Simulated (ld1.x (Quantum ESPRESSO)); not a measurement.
**Zirconium: generating and testing a PAW potential**

Aim: build the potential from the settings below, then test how well it stands in for the atom: other configurations, scattering, ghost states and the plane-wave cutoff that it needs.

The numbers are computed with ld1.x (Quantum ESPRESSO) 7.5 (PBE, scalar-relativistic, spin-unpolarised reference atom).

### Step 1. The design

Typed settings, in words:

- element: zirconium (Zr, Z = 40)
- type: PAW
- frozen core: [Kr]
- valence charge: 4
- reference configuration: 4d2 5s1.75 5p0.25
- partial waves: 5s (bound): rcut 2.60, rcutus 3.35 bohr; 5s channel at 3.25 Ry: rcut 2.60, rcutus 3.35 bohr; 5p (bound): rcut 3.00, rcutus 3.85 bohr; 5p channel at 0.7 Ry: rcut 3.00, rcutus 3.85 bohr; 4d (bound): rcut 1.35, rcutus 1.80 bohr; 4d channel at 0.7 Ry: rcut 1.35, rcutus 1.80 bohr; 4f channel at 0.15 Ry: rcut 2.45, rcutus 2.90 bohr; 4f channel at 0.8 Ry: rcut 2.45, rcutus 2.90 bohr
- local potential: all-electron potential smoothed inside 1.75 bohr (lloc = -1)
- core correction: Bessel-smoothed model core inside 1.45 bohr
- augmentation charge: PSQ, inside the norm-conserving radii

An earlier all-electron run gives the scale for the radii.

All-electron outer shells of the reference configuration (PBE, scalar-relativistic, ld1.x):

| shell | level (eV) | outermost node (bohr) | outermost maximum (bohr) |
| --- | --- | --- | --- |
| 4s | -54.83 | 0.55 | 1.08 |
| 4p | -32.78 | 0.56 | 1.17 |
| 5s | -4.63 | 1.47 | 3.15 |
| 4d | -3.87 | 0.58 | 1.59 |
| 5p | -1.63 | 1.70 | 4.10 |

### Step 2. The generation run

Contents of Zr.in:

```
 &input
   title='Zr', zed=40., rel=1, dft='PBE', iswitch=3,
   config='[Kr] 4d2 4f-2 5s1.75 5p0.25',
   nld=4, rlderiv=4.20, eminld=-2.0, emaxld=5.0, deld=0.02
 /
 &inputp
   pseudotype=3, lpaw=.true., tm=.true., lloc=-1, rcloc=1.75,
   nlcc=.true., new_core_ps=.true., rcore=1.45,
   which_augfun='PSQ', rmatch_augfun_nc=.true.,
   file_pseudopw='Zr.UPF', file_wfcaegen='ae.wfc', file_wfcncgen='nc.wfc', file_beta='beta', file_chi='chi', file_wfcusgen='us.wfc'
 /
8
5S  1  0   1.75   0.00  2.60  3.35  0.0
5S  1  0   0.00   3.25  2.60  3.35  0.0
5P  2  1   0.25   0.00  3.00  3.85  0.0
5P  2  1   0.00   0.70  3.00  3.85  0.0
4D  3  2   2.00   0.00  1.35  1.80  0.0
4D  3  2   0.00   0.70  1.35  1.80  0.0
4F  4  3  -2.00   0.15  2.45  2.90  0.0
4F  4  3  -2.00   0.80  2.45  2.90  0.0
 &test
   configts(1)='4d2 5s1.75 5p0.25'
 /
```

Command:

```sh
$ ld1.x < Zr.in > Zr.out
```

What the program wrote to Zr.out (without the banner and most projector matrices):

```text
     Program LD1 v.7.5
     --------------------------- All-electron run ----------------------------

     Zr
     scalar relativistic calculation

     atomic number is 40.00
     dft =PBE   lsd =0 sic =0 latt =0  beta=0.20 tr2=1.0E-14
     Exchange-correlation= PBE
                           (   1   4   3   4   0   0   0)
     mesh =1225 r(mesh) = 100.59681 a.u. xmin = -7.00 dx = 0.01250
     1 Ry =  13.60569312 eV, c = 137.03599908

     n l     nl                  e(Ry)          e(Ha)          e(eV)
     1 0     1S 1( 2.00)     -1310.1475      -655.0738    -17825.4650
     2 0     2S 1( 2.00)      -181.5536       -90.7768     -2470.1628
     2 1     2P 1( 6.00)      -161.9009       -80.9504     -2202.7736
     3 0     3S 1( 2.00)       -29.7736       -14.8868      -405.0905
     3 1     3P 1( 6.00)       -23.3709       -11.6855      -317.9776
     4 0     4S 1( 2.00)        -4.0296        -2.0148       -54.8250
     4 1     4P 1( 6.00)        -2.4094        -1.2047       -32.7811
     3 2     3D 1(10.00)       -12.8643        -6.4321      -175.0271
     4 2     4D 1( 2.00)        -0.2848        -0.1424        -3.8743
     5 0     5S 1( 1.75)        -0.3404        -0.1702        -4.6310
     5 1     5P 1( 0.25)        -0.1195        -0.0598        -1.6261

     final scf error:  6.3E-15 reached in  24 iterations

     Etot =   -7197.011905 Ry,   -3598.505953 Ha,  -97920.335383 eV

     Ekin =    7400.123716 Ry,    3700.061858 Ha,  100683.812348 eV
     Encl =  -17328.423544 Ry,   -8664.211772 Ha, -235765.213043 eV
     Eh   =    2959.049904 Ry,    1479.524952 Ha,   40259.924927 eV
     Exc  =    -227.761981 Ry,    -113.880990 Ha,   -3098.859615 eV

     normalization and overlap integrals

     s(1S/1S) =  1.000000  <r> =   0.0371  <r2> =    0.0019  r(max) =   0.0241
     s(2S/2S) =  1.000000  <r> =   0.1626  <r2> =    0.0312  r(max) =   0.1368
     s(2P/2P) =  1.000000  <r> =   0.1417  <r2> =    0.0245  r(max) =   0.1093
     s(3S/3S) =  1.000000  <r> =   0.4585  <r2> =    0.2410  r(max) =   0.4060
     s(3P/3P) =  1.000000  <r> =   0.4621  <r2> =    0.2489  r(max) =   0.4010
     s(4S/4S) =  1.000000  <r> =   1.2129  <r2> =    1.6686  r(max) =   1.0764
     s(4P/4P) =  1.000000  <r> =   1.3684  <r2> =    2.1503  r(max) =   1.1748
     s(3D/3D) =  1.000000  <r> =   0.4525  <r2> =    0.2477  r(max) =   0.3495
     s(4D/4D) =  1.000000  <r> =   2.2789  <r2> =    6.5026  r(max) =   1.5859
     s(5S/5S) =  1.000000  <r> =   3.7099  <r2> =   15.7220  r(max) =   3.1538
     s(5P/5P) =  1.000000  <r> =   5.1302  <r2> =   30.6628  r(max) =   4.1005

     ------------------------ End of All-electron run ------------------------

     --------------------- Generating PAW atomic setup --------------------

      Generating local potential from pseudized AE potential:
      Matching radius rcloc =   1.7500

      Local pseudo, rcloc= 1.753 Estimated cut-off energy=     8.11 Ry

      Computing core charge for nlcc:

       r > 1.45 : true rho core
      Core charge pseudized with two Bessel functions
      Integrated core pseudo-charge :  11.71
      Wfc-us  5S rcutus= 3.357  Estimated cut-off energy=     4.04 Ry
      Wfc-us  5S rcutus= 3.357  Estimated cut-off energy=    10.86 Ry
      Wfc-us  5P rcutus= 3.804  Estimated cut-off energy=     5.09 Ry
      Wfc-us  5P rcutus= 3.804  Estimated cut-off energy=     6.92 Ry
      Wfc-us  4D rcutus= 1.797  Estimated cut-off energy=    34.71 Ry
      Wfc-us  4D rcutus= 1.797  Estimated cut-off energy=    37.42 Ry
      Wfc-us  4F rcutus= 2.890  Estimated cut-off energy=    16.92 Ry
      Wfc-us  4F rcutus= 2.890  Estimated cut-off energy=    17.58 Ry

     Required augmentation: PSQ   radius:    3.850000

     Q pseudized with Bessel functions
     Expected ecutrho=     239.6836 due to l1=  2   l2=  3

     Estimated PAW energy = -230.531854 Ryd

     The PAW screened D coefficients
     0.97208     0.19941     0.00000     0.00000     0.00000     0.00000
     0.00000     0.00000
     0.19941     0.46398     0.00000     0.00000     0.00000     0.00000
     0.00000     0.00000
     0.00000     0.00000     0.18559     0.26011     0.00000     0.00000
     0.00000     0.00000
     0.00000     0.00000     0.26011     0.37568     0.00000     0.00000
     0.00000     0.00000
     0.00000     0.00000     0.00000     0.00000     0.00454     0.00189
     0.00000     0.00000
     0.00000     0.00000     0.00000     0.00000     0.00189     0.00576
     0.00000     0.00000
     0.00000     0.00000     0.00000     0.00000     0.00000     0.00000
    -0.00677    -0.00705
     0.00000     0.00000     0.00000     0.00000     0.00000     0.00000
    -0.00705    -0.00323

     The PAW descreened D coefficients (US)
     0.58798     0.17407     0.00000     0.00000     0.00000     0.00000
     0.00000     0.00000
     0.17407     2.17311     0.00000     0.00000     0.00000     0.00000
     0.00000     0.00000
     0.00000     0.00000     0.27577     0.30960     0.00000     0.00000
     0.00000     0.00000
     0.00000     0.00000     0.30960     0.33289     0.00000     0.00000
     0.00000     0.00000
     0.00000     0.00000     0.00000     0.00000     0.16134     0.16803
     0.00000     0.00000
     0.00000     0.00000     0.00000     0.00000     0.16803     0.17832
     0.00000     0.00000
     0.00000     0.00000     0.00000     0.00000     0.00000     0.00000
     0.04646     0.06899
     0.00000     0.00000     0.00000     0.00000     0.00000     0.00000
     0.06899     0.10671

     ------------------- End of pseudopotential generation -------------------

     [... the all-electron block is printed once more ...]


     Computing logarithmic derivative in   4.17824
     Computing logarithmic derivative in   4.17824
     Computing the partial wave expansion
     R is outside the sphere for l=    0 j= 0.00
     R is outside the sphere for l=    0 j= 0.00
     R is outside the sphere for l=    1 j= 0.00
     R is outside the sphere for l=    1 j= 0.00
     R is outside the sphere for l=    2 j= 0.00
     R is outside the sphere for l=    2 j= 0.00
     R is outside the sphere for l=    3 j= 0.00
     R is outside the sphere for l=    3 j= 0.00

     ---------------------- Testing the pseudopotential ----------------------

     Zr
     scalar relativistic calculation

     atomic number is 40.00   valence charge is  4.00
     dft = SLA  PW   PBX  PBC   lsd =0 sic =0 latt =0  beta=0.20 tr2=1.0E-14
     mesh =1225 r(mesh) = 100.59681 xmin = -7.00 dx = 0.01250

     n l     nl             e AE (Ry)        e PS (Ry)    De AE-PS (Ry)
     3 2     4D   1( 2.00)       -0.28475       -0.28475        0.00000
     1 0     5S   1( 1.75)       -0.34037       -0.34037        0.00000
     2 1     5P   1( 0.25)       -0.11952       -0.11952        0.00000

     eps = 1.6E-16  iter =  3

     Etot =   -7197.011905 Ry,   -3598.505953 Ha,  -97920.335383 eV
     Etotps =  -230.531854 Ry,    -115.265927 Ha,   -3136.545657 eV

     Ekin =      15.694740 Ry,       7.847370 Ha,     213.537816 eV
     Encl =     -23.234595 Ry,     -11.617298 Ha,    -316.122776 eV
     Ehrt =       4.769981 Ry,       2.384991 Ha,      64.898901 eV
     Ecxc =    -227.761979 Ry,    -113.880990 Ha,   -3098.859598 eV
     (Ecc =     -16.275057 Ry,      -8.137529 Ha,    -221.433431 eV)

     ---------------------- End of pseudopotential test ----------------------
```

It took 3.9 s on 1 thread of Neoverse-V1, shared host. (Generation and the later configuration tests together.)

Partial waves on a coarse radial grid (AE all-electron, PS pseudo):

| r (bohr) | 5s AE | 5s PS |
| --- | --- | --- |
| 0.192 | 0.0048 | 0.0495 |
| 0.385 | 0.1545 | 0.0991 |
| 0.578 | -0.0524 | 0.1486 |
| 0.770 | -0.2302 | 0.1974 |
| 0.962 | -0.2728 | 0.2456 |
| 1.155 | -0.2078 | 0.2931 |
| 1.348 | -0.0856 | 0.3391 |
| 1.540 | 0.0535 | 0.3830 |
| 1.732 | 0.1864 | 0.4244 |
| 1.925 | 0.3023 | 0.4627 |
| 2.118 | 0.3964 | 0.4971 |
| 2.310 | 0.4683 | 0.5266 |
| 2.502 | 0.5204 | 0.5508 |
| 2.695 | 0.5556 | 0.5690 |
| 2.888 | 0.5763 | 0.5808 |
| 3.080 | 0.5847 | 0.5855 |
| 3.272 | 0.5832 | 0.5832 |
| 3.465 | 0.5736 | 0.5736 |
| 3.658 | 0.5579 | 0.5579 |
| 3.850 | 0.5374 | 0.5374 |
| 4.043 | 0.5134 | 0.5134 |
| 4.235 | 0.4871 | 0.4871 |
| 4.428 | 0.4593 | 0.4593 |
| 4.620 | 0.4309 | 0.4309 |
| 4.812 | 0.4025 | 0.4025 |
| 5.005 | 0.3743 | 0.3743 |

(Continued in part 2 of 2.)
